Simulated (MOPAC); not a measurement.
# CH9NSi2 (SMILES CN[SiH2][SiH3]): AM1

Aim: the vertical ionisation energy of CH9NSi2 at AM1, from 2 runs. 

Program for the calculation: MOPAC 23.2.5.

3 further runs of the same task are left out: 1 that didn't finish, 2 set aside as unsound or not needed.

**1. The structure to begin with**

CH9NSi2 has 13 atoms, charge 0, and is taken as a singlet. As SMILES, `CN[SiH2][SiH3]`. The shape was relaxed beforehand at AM1. This is one conformer, not always the lowest.

Bond lengths: C1–N2 1.415 Å, N2–Si3 1.693 Å, Si3–Si4 2.453 Å, C1–H5 1.124 Å, C1–H6 1.127 Å, C1–H7 1.128 Å, N2–H8 0.986 Å, Si3–H9 1.468 Å, Si3–H10 1.468 Å, Si4–H11 1.468 Å, Si4–H12 1.468 Å, Si4–H13 1.468 Å. Some angles: C1–N2–Si3 121.7°, N2–Si3–Si4 116.5°, C1–N2–H8 114.4°, Si3–N2–H8 123.6°, N2–C1–H5 110.2°, N2–C1–H6 111.0°, N2–C1–H7 111.9°, N2–Si3–H9 111.5°, N2–Si3–H10 112.3°, Si4–Si3–H9 103.2°.

**2. Vibrational wavenumbers at AM1**

Contents of run.mop:

```
FORCE THERMO(298,398,100) AM1 AUX(PRECISION=9) THREADS=1
job CH9NSi2

C     -0.541907 +1     1.878228 +1    -0.729788 +1
N     -0.838179 +1     0.996891 +1     0.336780 +1
Si     0.335387 +1    -0.033075 +1     0.990524 +1
Si     0.629889 +1    -2.200357 +1    -0.119499 +1
H      0.568088 +1     1.918817 +1    -0.901796 +1
H     -0.900423 +1     2.922250 +1    -0.503313 +1
H     -1.035742 +1     1.556506 +1    -1.691339 +1
H     -1.790971 +1     0.968569 +1     0.589839 +1
H      0.014802 +1    -0.406732 +1     2.373207 +1
H      1.679773 +1     0.553504 +1     0.940889 +1
H      1.082222 +1    -2.014801 +1    -1.504009 +1
H     -0.632531 +1    -2.950082 +1    -0.123570 +1
H      1.642598 +1    -2.962558 +1     0.621658 +1
```

Started as:

```
mopac run.mop
```

run.out, cut to the lines that bear on the results:

```text
MOPAC v23.2.5
AM1 CALCULATION RESULTS
[...]
           Empirical Formula: C H9 N Si2  =    13 atoms
      MOLECULAR POINT GROUP   :   C1
[...]
 DIPOLE           X         Y         Z       TOTAL
 POINT-CHG.    -0.794    -0.953     1.972     2.330
 HYBRID        -0.129    -0.513    -0.812     0.969
 SUM           -0.923    -1.467     1.160     2.085
          GRADIENT NORM =   0.06460
[...]
          ZERO POINT ENERGY      59.046 KCAL/MOL
[...]
 FREQUENCY            36.45         Si 4 -- H 13         +22.8% (933.0%)      0.2%
[...]
 FREQUENCY            59.60         C  1 -- N  2         +20.5% (999.0%)      0.0%
[...]
 FREQUENCY          2968.42         C  1 -- H  7         +61.8% ( 81.3%)     98.8%
[...]
 FREQUENCY          2996.24         C  1 -- H  5         +52.0% ( 74.6%)     98.8%
[...]
 FREQUENCY          3083.36         C  1 -- H  5         +46.4% ( 65.8%)     98.0%
[...]
 FREQUENCY          3541.42         N  2 -- H  8         +98.7% (100.0%)    100.0%
[...]
   TEMP. (K)   PARTITION FUNCTION   H.O.F.    ENTHALPY  HEAT CAPACITY ENTROPY
                                   KCAL/MOL   CAL/MOLE    CAL/K/MOL  CAL/K/MOL
 298.00  VIB.     0.3596D+03                  3512.9224    22.5605    23.4828
         ROT.     0.1641D+06                   888.2803     2.9808    26.8435
         INT.     0.5900D+08                  4401.2027    25.5413    50.3263
         TRA.     0.8428D+27                  1480.4672     4.9680    39.4431
         TOT.                       -3.858    5881.6699    30.5093    89.7694
 298.00  VIB.     0.3596D+03                  3512.9224    22.5605    23.4828
         ROT.     0.1641D+06                   888.2803     2.9808    26.8435
[...]
           FORCE CONSTANT IN CARTESIAN COORDINATES (Millidynes/A)
    ATOM   CHEMICAL       X               Y               Z
   NUMBER   SYMBOL  FORCE CONSTANT  FORCE CONSTANT  FORCE CONSTANT
      1       C       10.633606        8.264670        7.407789
      2       N       11.500621       10.395593        1.203272
      3      Si        5.167806        6.009979        2.771607
      4      Si        4.035616        3.891377        3.143325
      5       H        1.414952        4.456010        0.773585
      6       H        1.399004        2.286792        2.853150
      7       H        1.429176        1.064819        4.000323
      8       H        2.153586        5.886493        0.184348
      9       H        2.453619        0.317321        0.543258
     10       H        0.805247        1.718103        0.797837
[...]
 * JOB ENDED NORMALLY *
[...]
```

Wall time 0.3 s (1 thread of AMD EPYC 7R43 (Zen 3), shared host).

**3. The doublet cation: the energy at AM1**

Contents of job.mop:

```
AM1 DISP UHF CHARGE=1 1SCF THREADS=1 AUX(PRECISION=6)
CH9NSi2, AM1

C     -0.541907 1     1.878228 1    -0.729788 1
N     -0.838179 1     0.996891 1     0.336780 1
Si     0.335387 1    -0.033075 1     0.990524 1
Si     0.629889 1    -2.200357 1    -0.119499 1
H      0.568088 1     1.918817 1    -0.901796 1
H     -0.900423 1     2.922250 1    -0.503313 1
H     -1.035742 1     1.556506 1    -1.691339 1
H     -1.790971 1     0.968569 1     0.589839 1
H      0.014802 1    -0.406732 1     2.373207 1
H      1.679773 1     0.553504 1     0.940889 1
H      1.082222 1    -2.014801 1    -1.504009 1
H     -0.632531 1    -2.950082 1    -0.123570 1
H      1.642598 1    -2.962558 1     0.621658 1
```

Started as:

```
mopac job.mop
```

job.out, cut to the lines that bear on the results:

```text
MOPAC v23.2.5
AM1 CALCULATION RESULTS
[...]
           Empirical Formula: C H9 N Si2  =    13 atoms
      MOLECULAR POINT GROUP   :   C1
[...]
     SCF FIELD WAS ACHIEVED
[...]
                              SUM =        186.94372 KCAL/MOL = FINAL HEAT OF FORMATION
          TOTAL ENERGY            =       -617.73353 EV
          ELECTRONIC ENERGY       =      -2173.44430 EV
          CORE-CORE REPULSION     =       1555.71077 EV
          COSMO AREA              =        148.81 SQUARE ANGSTROMS
          COSMO VOLUME            =        144.47 CUBIC ANGSTROMS
          IONIZATION POTENTIAL    =         14.897884 EV
          ALPHA SOMO LUMO (EV)    =        -14.898 -5.997
          BETA  SOMO LUMO (EV)    =        -15.535 -7.589
          NO. OF ALPHA ELECTRONS  =         13
          NO. OF BETA  ELECTRONS  =         12
          MOLECULAR WEIGHT        =         91.2598         POINT GROUP:  C1
[...]
              NET ATOMIC CHARGES AND DIPOLE CONTRIBUTIONS
  ATOM NO.   TYPE          CHARGE      No. of ELECS.   s-Pop       p-Pop
    1          C          -0.199626        4.1996     1.24148     2.95815
    2          N          -0.232913        5.2329     1.52376     3.70915
    3         Si           0.519654        3.4803     0.89024     2.59011
    4         Si           0.537220        3.4628     0.91148     2.55130
    5          H           0.142660        0.8573     0.85734
    6          H           0.174415        0.8256     0.82558
    7          H           0.171070        0.8289     0.82893
    8          H           0.253870        0.7461     0.74613
    9          H          -0.056200        1.0562     1.05620
   10          H          -0.059851        1.0599     1.05985
   11          H          -0.091170        1.0912     1.09117
   12          H          -0.089271        1.0893     1.08927
[...]
 DIPOLE           X         Y         Z       TOTAL
 POINT-CHG.    -1.221     2.040    -0.695     2.477
 HYBRID        -1.027     1.163     0.075     1.553
 SUM           -2.247     3.203    -0.620     3.962
[...]
                    (S**2)  =    0.809081
[...]
 * JOB ENDED NORMALLY *
[...]
```

It took 0.06 s on 1 thread of AMD EPYC 7R43 (Zen 3), shared host.

**4. Summary of results**

Level: AM1.

```
                                          quantity           value
                     run 2, AM1: heat of formation   -3.9 kcal/mol
            run 2, AM1: lowest harmonic wavenumber         36 cm⁻¹
           run 2, AM1: highest harmonic wavenumber       3541 cm⁻¹
                     run 2, AM1: zero-point energy    247.0 kJ/mol
                      doublet cation: total energy    -22.70129 Eh
        doublet cation: HOMO energy (over α and β)       -14.90 eV
        doublet cation: LUMO energy (over α and β)        -7.59 eV
                 doublet cation: heat of formation  186.9 kcal/mol
                              doublet cation: ⟨S²⟩           0.809
vertical ionisation energy (to the doublet cation)        8.274 eV
```

What this shows: Removing an electron at fixed nuclei costs 8.27 eV (191 kcal/mol). All 33 modes (run 2, AM1) are real, so the shape is a minimum at this level.
